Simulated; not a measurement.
# Si2As: from a guess to a relaxed structure, part 4 of 4

Where does this trial cell of Si2As go when cell and atoms are let free?

DFT PBE, scalar-relativistic, plane waves, PAW.

## (5) Changed: dispersion d3bjatm

Contents of input.yaml:

```yaml
crystal:
  lattice:
    - [3.593176835, 0.0, 0.0]
    - [0.0, 3.593176835, 0.0]
    - [0.0, 0.0, 7.9188377256]
  atoms:
    - { symbol: Si, position: [0.0, 0.0, 0.0] }
    - { symbol: Si, position: [0.5, 0.5, 0.0] }
    - { symbol: Si, position: [0.5, 0.0, 0.6971214709] }
    - { symbol: Si, position: [0.0, 0.5, 0.3028785291] }
    - { symbol: As, position: [0.5, 0.0, 0.3628848633] }
    - { symbol: As, position: [0.0, 0.5, 0.6371151367] }
basis:
  ecutwfc: 420
kpoints:
  mp_grid: { grid: [10, 10, 6] }
hamiltonian:
  xc: pbe
  dispersion: d3bjatm
scf:
  occupations: { method: gaussian, width: 0.1 }
output:
  forces: true
  eigenvalues: true
  stress: true
```

The run is started by

```bash
dft run input.yaml --threads 1 --pin off --max-ram 2560MiB --backend cpu --events-out ev --progress --plain --runs-dir out
```

Standard output, cut to the lines that bear on the results:

```text
Warning: RAYON_NUM_THREADS=1 ignored (pool sized by the plan → 1); use --threads N
[...]
Pseudopotentials: kind: paw
Pseudopotential: Si, paw, valence charge 4, recommended cutoff 420 eV (normal), Si.paw
Pseudopotential: As, paw, valence charge 15, recommended cutoff 420 eV (normal), As.paw
Functional definition: PBE
[...]
Crystal: 6 atoms, lattice volume = 102.239 Å³
[...]
  atom   3  Si     0.00000000     0.00000000    -0.01274594
  atom   4  Si     0.00000000     0.00000000     0.01274594
  atom   5  As     0.00000000     0.00000000     0.00430155
  atom   6  As     0.00000000     0.00000000    -0.00430155
[...]
--- Stress (GPa, compression-positive) ---
       -3.510349       0.000000       0.000000
        0.000000      -3.510349       0.000000
        0.000000       0.000000      -3.435916
  P = ⅓ Tr σ = -3.4855 GPa (-34.855 kbar)
--- Band table (eV; the first three rows and the last of 84) ---
[...]
```

Run time: 6.8 s. Hardware: 1 thread of Intel Xeon 6975P-C (Granite Rapids), shared host; peak memory 0.51 GiB.

```csv
run,ending,energy change,pressure (GPa),gap (eV),force (eV/Å),cycles,time
step 4,converged,0,0.0,0.00,0.00,-,2.1 min
variant,converged,-392.1 meV/atom (offset of the dispersion model),-3.5,0.00,0.01,6,6.8 s
```

Changing the dispersion term moves the energy by -392.1 meV/atom, and the pressure goes from 0.0 to -3.5 GPa. The dispersion term adds attraction between atoms and pulls the pressure down.

## (6) Results

What follows sums up all 4 parts. Changes of volume or cell count from the first structure of part 1.

```
                              quantity                                                                      value
symmetry at the end (tolerance 0.05 Å)                                               space group P4/nmm (No. 129)
                     conventional cell  a = 3.593 Å, b = 3.593 Å, c = 7.919 Å, α = 90.00°, β = 90.00°, γ = 90.00°
                                volume                                                              17.04 Å³/atom
              energy over the elements                                                              +0.43 eV/atom
                       gap on the mesh                                                               none (metal)
```

**Reading.** The space group P4/nmm (No. 129) is kept, and the volume per atom grows by 8.7 % from the first guess. With a positive formation energy it can't be a ground state. No finished test with a distortion of lower symmetry is shown, so the end may be a saddle point.
